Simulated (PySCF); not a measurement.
# C₇H₅FO: a tour of settings

Which settings matter for C₇H₅FO (`CC#Cc1ccc(F)o1`)?

The runs use PySCF 2.14.0, with density-fitted response routines of our own; the level of theory stands in each step. All values are computed, except where a source is named. Atoms count from 0, in the outputs and in this text.

### Step 1. The molecule as given

14 atoms, charge 0, multiplicity 1; geometry from: GFN2-xTB.

Bonds of the start (Å): C0–C1 1.44, C1–C2 1.20, C2–C3 1.40, C3–C4 1.37, C4–C5 1.42, C5–C6 1.36, C6–F7 1.33, C6–O8 1.33, O8–C3 1.36, C0–H9 1.09, C0–H10 1.09, C0–H11 1.09, C4–H12 1.07, C5–H13 1.07.

### Step 2. NMR shieldings: revPBE/def2-SVPD

What the job is given:

```
{"job": {"kind": "nmr", "xc": "revPBE", "basis": "def2-SVPD", "pop": true, "scf": {"aux": "cc-pvdz-ri", "max_cycle": 60}}, "charge": 0, "multiplicity": 1}
C     -2.674570    -1.012163    -1.852015
C     -1.540021    -0.608586    -1.059258
C     -0.594583    -0.251618    -0.405074
C      0.510818     0.144440     0.362992
C      1.081432     1.379053     0.532579
C      2.174108     1.203760     1.417147
C      2.169798    -0.122337     1.706877
F      2.970065    -0.838409     2.488274
O      1.189927    -0.785683     1.094156
H     -2.616134    -2.078965    -2.065244
H     -2.685330    -0.461648    -2.792293
H     -3.599502    -0.809192    -1.312311
H      0.759674     2.295334     0.082716
H      2.853641     1.945540     1.779290
```

Level: GIAO revPBE/def2-SVPD NMR shielding, non-relativistic, gas phase.

Started as:

```
$ OMP_NUM_THREADS=1 python probes_run.py task.json out
```

One launch serves the whole session: the jobs run in the order shown.

What it wrote:

```text
final grid: 128128 points
cycle   1  E = -444.1940192634  dE =  1.502e+00  |g| = 7.361e-01  |ddm| = 1.738e+01
cycle   2  E = -443.9701057560  dE =  2.239e-01  |g| = 1.237e+00  |ddm| = 5.119e+00
cycle   3  E = -444.3031280368  dE = -3.330e-01  |g| = 2.364e-01  |ddm| = 2.815e+00
cycle   4  E = -444.3168511567  dE = -1.372e-02  |g| = 8.920e-02  |ddm| = 8.967e-01
cycle   5  E = -444.3186087659  dE = -1.758e-03  |g| = 3.577e-02  |ddm| = 2.254e-01
cycle   6  E = -444.3189017231  dE = -2.930e-04  |g| = 1.379e-02  |ddm| = 1.478e-01
cycle   7  E = -444.3189379133  dE = -3.619e-05  |g| = 8.019e-03  |ddm| = 3.474e-02
cycle   8  E = -444.3189542052  dE = -1.629e-05  |g| = 1.450e-03  |ddm| = 1.582e-02
cycle   9  E = -444.3189546752  dE = -4.700e-07  |g| = 5.366e-04  |ddm| = 5.273e-03
cycle  10  E = -444.3189547274  dE = -5.223e-08  |g| = 2.706e-04  |ddm| = 1.652e-03
cycle  11  E = -444.3189547423  dE = -1.492e-08  |g| = 1.188e-04  |ddm| = 8.761e-04
cycle  12  E = -444.3189547454  dE = -3.023e-09  |g| = 2.571e-05  |ddm| = 3.278e-04
cycle  13  E = -444.3189547454  dE = -8.322e-11  |g| = 1.287e-05  |ddm| = 7.071e-05
converged SCF energy = -444.3189547454

GIAO shielding tensors (ppm)
atom      isotropic    diamagn.    paramagn.     s11        s22        s33       span
  0 C      186.902     289.066    -102.164    180.003    181.096    199.606     19.603
  1 C      104.410     282.076    -177.666     28.985     62.080    222.165    193.180
  2 C      123.218     179.152     -55.934     45.751     51.881    272.021    226.270
  3 C       69.859     269.720    -199.861     13.580     82.368    113.629    100.050
  4 C       79.857     267.077    -187.220      4.573     72.908    162.090    157.517
  5 C      109.251     262.551    -153.301     68.610     88.717    170.425    101.816
  6 C       39.000     256.645    -217.645     -6.837     61.820     62.017     68.855
  7 F      294.217     468.026    -173.810    208.635    327.145    346.869    138.234
  8 O       66.745     398.221    -331.477    -41.200     38.101    203.333    244.533
  9 H       29.620      29.841      -0.222     24.850     28.114     35.894     11.044
 10 H       29.627      31.088      -1.460     24.881     28.106     35.896     11.015
 11 H       29.599      32.287      -2.688     24.887     27.957     35.952     11.065
 12 H       25.425      37.419     -11.994     23.819     24.682     27.774      3.955
 13 H       26.517      24.920       1.597     24.087     27.161     28.304      4.217
```

Wall time 44 s (1 thread of Arm Neoverse V1, shared host); peak memory 0.66 GiB.

A normal end doesn't make this result sound: the fitting basis cc-pvdz-ri is not made for Coulomb and exchange fitting here.

### Step 3. Nuclear shieldings: revPBE/pcSseg-1

Settings changed since step 2:

```diff
@@ -1,2 +1,2 @@
-{"job": {"kind": "nmr", "xc": "revPBE", "basis": "def2-SVPD", "pop": true, "scf": {"aux": "cc-pvdz-ri", "max_cycle": 60}}, "charge": 0, "multiplicity": 1}
+{"job": {"kind": "nmr", "xc": "revPBE", "basis": "pcSseg-1", "pop": false, "grid": 3, "scf": {"aux": "def2-qzvpp-jkfit"}}, "charge": 0, "multiplicity": 1}
 C     -2.674570    -1.012163    -1.852015
```

With the program's defaults for keys left out, this is: GIAO revPBE/pcSseg-1 NMR shielding, non-relativistic, gas phase.

What it wrote:

```text
final grid: 176216 points
cycle   1  E = -444.4334529679  dE =  1.566e+00  |g| = 7.800e-01  |ddm| = 4.080e+00
cycle   2  E = -444.2117803200  dE =  2.217e-01  |g| = 1.285e+00  |ddm| = 1.754e+00
cycle   3  E = -444.5482699900  dE = -3.365e-01  |g| = 2.434e-01  |ddm| = 1.202e+00
cycle   4  E = -444.5622508625  dE = -1.398e-02  |g| = 9.239e-02  |ddm| = 3.453e-01
cycle   5  E = -444.5640239699  dE = -1.773e-03  |g| = 4.250e-02  |ddm| = 1.189e-01
cycle   6  E = -444.5643939136  dE = -3.699e-04  |g| = 1.946e-02  |ddm| = 5.347e-02
cycle   7  E = -444.5644785634  dE = -8.465e-05  |g| = 6.723e-03  |ddm| = 2.031e-02
cycle   8  E = -444.5644897378  dE = -1.117e-05  |g| = 1.485e-03  |ddm| = 7.463e-03
cycle   9  E = -444.5644902467  dE = -5.088e-07  |g| = 5.179e-04  |ddm| = 1.771e-03
cycle  10  E = -444.5644902928  dE = -4.618e-08  |g| = 2.730e-04  |ddm| = 6.455e-04
cycle  11  E = -444.5644903084  dE = -1.562e-08  |g| = 1.001e-04  |ddm| = 3.050e-04
cycle  12  E = -444.5644903103  dE = -1.894e-09  |g| = 2.570e-05  |ddm| = 9.586e-05
cycle  13  E = -444.5644903104  dE = -8.504e-11  |g| = 1.210e-05  |ddm| = 2.867e-05
converged SCF energy = -444.5644903104

GIAO shielding tensors (ppm)
atom      isotropic    diamagn.    paramagn.     s11        s22        s33       span
  0 C      176.091     254.816     -78.725    167.951    168.314    192.007     24.056
  1 C       86.985     265.898    -178.913      4.079     40.099    216.776    212.697
  2 C      106.679     241.379    -134.700     21.950     28.262    269.824    247.874
  3 C       54.309     260.363    -206.055     -6.180     68.225    100.880    107.060
  4 C       62.766     252.720    -189.954    -18.901     57.710    149.490    168.391
  5 C       94.779     258.270    -163.491     48.254     76.035    160.048    111.794
  6 C       19.885     252.840    -232.955    -29.348     43.365     45.638     74.987
  7 F      268.402     467.981    -199.579    169.175    306.807    329.223    160.047
  8 O       36.824     403.112    -366.287    -80.547      0.177    190.843    271.390
  9 H       29.452      28.616       0.836     24.607     27.945     35.804     11.197
 10 H       29.458      29.172       0.287     24.590     27.875     35.909     11.318
 11 H       29.395      28.902       0.493     24.474     27.769     35.941     11.467
 12 H       25.209      33.971      -8.762     23.325     24.928     27.372      4.047
 13 H       26.255      30.576      -4.321     23.601     26.446     28.717      5.116
```

Wall time 36 s (1 thread of Arm Neoverse V1, shared host); peak memory 0.74 GiB.

The references, computed at this level on geometries of the same kind, shield at (ppm): 1H TMS 31.77, 13C TMS 182.7, 19F CFCl3 141.2, 17O H2O 334.0. Their shielding less the atom's gives the shift. The references are single molecules in the gas phase, so shifts against H2O, NH3, PH3, H3PO4 or CFCl3 are not on the usual liquid scales and can be off by tens of ppm. Atoms listed in one row are averaged.

```csv
atoms,environment,σ (ppm),δ (ppm)
C6,aromatic carbon bearing fluorine,19.9,162.8
C3,substituted aromatic carbon next to the ring oxygen,54.3,128.4
C4,aromatic CH,62.8,119.9
C1,alkyne carbon,87.0,95.7
C5,aromatic CH,94.8,87.9
C2,alkyne carbon,106.7,76.0
C0,propargylic methyl carbon,176.1,6.6
H12,hydrogen on an aromatic CH,25.21,6.56
H13,hydrogen on an aromatic CH,26.25,5.51
"H9, H10, H11",hydrogen on a propargylic methyl carbon,29.43,2.33
F7,aryl fluorine,268.4,-127.2
O8,aromatic ring oxygen,36.8,297.2
```

Ring of atoms C3, C4, C5, C6, O8: NICS(0) -12.4, NICS(1) -8.9, NICS(1)zz -21.2 ppm (means of both faces).

### Step 4. NMR shieldings: B3LYP/def2-SVPD

Settings changed since step 3:

```diff
@@ -1,2 +1,2 @@
-{"job": {"kind": "nmr", "xc": "revPBE", "basis": "pcSseg-1", "pop": false, "grid": 3, "scf": {"aux": "def2-qzvpp-jkfit"}}, "charge": 0, "multiplicity": 1}
+{"job": {"kind": "nmr", "xc": "B3LYP", "basis": "def2-SVPD", "pop": true}, "charge": 0, "multiplicity": 1}
 C     -2.674570    -1.012163    -1.852015
```

With the program's defaults for keys left out, this is: GIAO B3LYP/def2-SVPD NMR shielding, non-relativistic, gas phase.

What it wrote:

```text
coarse grid: 12880 points
cycle   1  E = -444.2356013669  dE =  1.721e+00  |g| = 6.959e-01  |ddm| = 1.915e+01
cycle   2  E = -444.1399643791  dE =  9.564e-02  |g| = 9.890e-01  |ddm| = 4.323e+00
cycle   3  E = -444.3355578742  dE = -1.956e-01  |g| = 1.182e-01  |ddm| = 1.842e+00
cycle   4  E = -444.3385767622  dE = -3.019e-03  |g| = 4.944e-02  |ddm| = 5.313e-01
cycle   5  E = -444.3391160659  dE = -5.393e-04  |g| = 1.526e-02  |ddm| = 1.420e-01
cycle   6  E = -444.3391721485  dE = -5.608e-05  |g| = 3.858e-03  |ddm| = 7.473e-02
cycle   7  E = -444.3391758973  dE = -3.749e-06  |g| = 1.513e-03  |ddm| = 1.342e-02
final grid: 128128 points
cycle   8  E = -444.4240388515  dE = -3.893e-05  |g| = 5.422e-03  |ddm| = 2.304e-01
cycle   9  E = -444.4240262571  dE =  1.259e-05  |g| = 9.074e-03  |ddm| = 4.153e-02
cycle  10  E = -444.4240447058  dE = -1.845e-05  |g| = 2.257e-03  |ddm| = 1.897e-02
cycle  11  E = -444.4240459977  dE = -1.292e-06  |g| = 3.241e-04  |ddm| = 4.604e-03
cycle  12  E = -444.4240460151  dE = -1.742e-08  |g| = 1.072e-04  |ddm| = 6.891e-04
cycle  13  E = -444.4240460171  dE = -1.996e-09  |g| = 2.387e-05  |ddm| = 3.533e-04
cycle  14  E = -444.4240460172  dE = -1.140e-10  |g| = 1.001e-05  |ddm| = 9.113e-05
converged SCF energy = -444.4240460172

GIAO shielding tensors (ppm)
atom      isotropic    diamagn.    paramagn.     s11        s22        s33       span
  0 C      187.991     286.407     -98.416    181.537    182.554    199.882     18.344
  1 C      103.494     271.515    -168.022     26.276     59.066    225.139    198.864
  2 C      124.061     175.390     -51.329     43.550     50.142    278.489    234.939
  3 C       65.335     269.591    -204.256      0.988     80.498    114.520    113.532
  4 C       76.093     267.978    -191.885     -5.149     70.304    163.125    168.275
  5 C      106.443     261.999    -155.556     62.187     86.437    170.705    108.518
  6 C       35.041     255.918    -220.876    -19.344     59.821     64.646     83.990
  7 F      307.659     467.872    -160.213    227.532    341.862    353.583    126.051
  8 O       68.143     400.113    -331.969    -38.075     35.261    207.244    245.318
  9 H       29.714      31.296      -1.583     24.876     28.187     36.078     11.201
 10 H       29.730      32.623      -2.893     24.918     28.185     36.086     11.168
 11 H       29.707      33.800      -4.093     24.944     28.046     36.130     11.186
 12 H       25.430      38.585     -13.155     23.696     24.629     27.965      4.269
 13 H       26.507      24.980       1.527     23.934     27.259     28.329      4.394
```

Wall time 36 s (1 thread of Arm Neoverse V1, shared host); peak memory 0.99 GiB.

This run: δ C6 155.2, C3 124.9, C4 114.2, C1 86.8, H12 6.56, H13 5.48 ppm.

[end of part 1 of 2]
